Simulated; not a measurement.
**GaH7OSi (built from SMILES [OH][GaH2].[SiH4]): search for a transition state**

Aim: find the saddle point of a four-centre ligand exchange that is to form Ga1–Si6, O2–H5 and break Ga1–O2, H5–Si6, prove it by its vibrations, and relax downhill on both sides to see what it joins.

Computed with an electronic-structure code, Gaussian basis. Level: PBE0-D4, def2-SVP first, then def2-TZVP.

152 further runs of the same task are left out: 152 set aside as unsound or not needed.

## Step 1: Where the work starts

The guess: 10 atoms, charge 0, spin multiplicity 1.

Atoms are counted from 1 here; the program's logs count them from 0.

Bond lengths: Ga1–O2 1.925 Å, Ga1–H3 1.576 Å, Ga1–H4 1.576 Å, Ga1–H5 1.835 Å, Ga1–Si6 2.545 Å, O2–H5 1.249 Å, O2–H7 0.961 Å, Si6–H8 1.483 Å, Si6–H9 1.475 Å, Si6–H10 1.476 Å. Angles: O2–Ga1–H3 111.2°, O2–Ga1–H4 110.9°, O2–Ga1–H5 38.7°, O2–Ga1–Si6 88.6°, H3–Ga1–H4 112.9°, H3–Ga1–H5 123.1°, H3–Ga1–Si6 115.5°, H4–Ga1–H5 122.7°, H4–Ga1–Si6 115.2°, H5–Ga1–Si6 49.9°, Ga1–O2–H5 66.7°, Ga1–O2–H7 168.7°, H5–O2–H7 124.5°, Ga1–H5–O2 74.5°, Ga1–Si6–H8 131.8°, Ga1–Si6–H9 102.0°, Ga1–Si6–H10 109.0°, H8–Si6–H9 102.8° and more.

Coordinates:

```mol
GaH7OSi
  3D, bonds by distance, orders not assigned

 10 10  0  0  0  0  0  0  0  0999 V2000
   -0.6596   -0.1460   -1.0608 Ga  0  0
    0.7752    1.1235   -1.2470 O   0  0
   -0.4503   -1.3875   -2.0086 H   0  0
   -2.0585    0.5510   -1.2635 H   0  0
    0.7034    0.6248   -0.1044 H   0  0
    0.0415   -0.4883    1.3616 Si  0  0
    1.4328    1.7699   -1.5191 H   0  0
    1.3211   -0.2304    2.0651 H   0  0
   -0.1379   -1.9421    1.5305 H   0  0
   -0.9678    0.1251    2.2462 H   0  0
  1  2  8  0
  1  3  8  0
  1  4  8  0
  1  5  8  0
  1  6  8  0
  2  5  8  0
  2  7  8  0
  6  8  8  0
  6  9  8  0
  6 10  8  0
M  END
```

Distances that are to change: Ga1–Si6 2.54 Å, O2–H5 1.25 Å, Ga1–O2 1.92 Å, H5–Si6 1.96 Å.

## Step 2: Constrained relaxation of the guess

Contents of hold/in.yaml:

```yaml
crystal:
  periodic: [false, false, false]
  atoms:
    - {symbol: Ga, position_ang: [-0.659600, -0.146000, -1.060800]}
    - {symbol: O, position_ang: [0.775200, 1.123500, -1.247000]}
    - {symbol: H, position_ang: [-0.450300, -1.387500, -2.008600]}
    - {symbol: H, position_ang: [-2.058500, 0.551000, -1.263500]}
    - {symbol: H, position_ang: [0.703400, 0.624800, -0.104400]}
    - {symbol: Si, position_ang: [0.041500, -0.488300, 1.361600]}
    - {symbol: H, position_ang: [1.432800, 1.769900, -1.519100]}
    - {symbol: H, position_ang: [1.321100, -0.230400, 2.065100]}
    - {symbol: H, position_ang: [-0.137900, -1.942100, 1.530500]}
    - {symbol: H, position_ang: [-0.967800, 0.125100, 2.246200]}
basis:
  gaussian: {orbitals: def2-SVP}
hamiltonian: {xc: pbe0, dispersion: d4}
relax: {f_tol: 0.04, max_steps: 150, escape_saddle: false, constraints: [{distance: [0, 5]}, {distance: [1, 4]}, {distance: [0, 1]}, {distance: [4, 5]}]}
```

Run with:

```console
$ dft run in.yaml --threads 4 --pin off --events-out ev --progress --plain --max-ram 9574MiB
```

The runs that follow: Force constants to start from; Saddle search in the small basis; Saddle search in triple zeta; Checking the order of the point; Relaxing after a step of 0.30 Å one way along the mode; Relaxing after a step of 0.30 Å the other way along the mode.

Before running it: what results should come out? Wanted: imaginary mode; barrier from the start side; barrier from the end side; energy of the step; pairs that change; zero-point energy at the saddle.

**Answer**, as computed:

| quantity | value |
| --- | --- |
| imaginary mode | 1315i cm⁻¹ |
| barrier from the start side | 112.7 kJ/mol |
| barrier from the end side | 119.2 kJ/mol |
| energy of the step | -6.4 kJ/mol |
| pairs that change | Ga1–Si6 formed, O2–H5 formed, Ga1–O2 loosened, H5–Si6 broken |
| zero-point energy at the saddle | 1.561 eV |

The point has a single imaginary mode (1315i cm⁻¹), as a transition state must. It joins the planned start and end. A bond meant to break is only loosened at the end: the products stay bound as an adduct. At PBE0-D4/def2-TZVP the electronic barrier is 112.7 kJ/mol, about 45 kT at 298 K, and the step runs 6.4 kJ/mol downhill. The barrier is thin enough for tunnelling; the leading (Wigner) term alone is a factor of 2.7 at 298 K. Lower complexes than these ends may exist.

Run times: 160 of the runs behind this (inputs of 3 to 10 atoms) took 0.1 to 92 s of wall time each (median 1.3 s), on 4 threads of Arm Neoverse V2. Among them: PBE0-D4/def2-SVP (5 runs, 10 atoms), 0.85 to 44 s each; PBE0-D4/def2-TZVP relaxation (4 runs, 3 to 7 atoms), 0.55 to 5.5 s each; PBE0-D4/def2-TZVP vibrational analysis (7 runs, 3 to 10 atoms), 0.5 to 74 s each; PBE0-D4/def2-TZVP (2 runs, 10 atoms), 25 to 92 s each. This isn't a like-for-like benchmark. The hosts were shared with other jobs. The program was a development build.
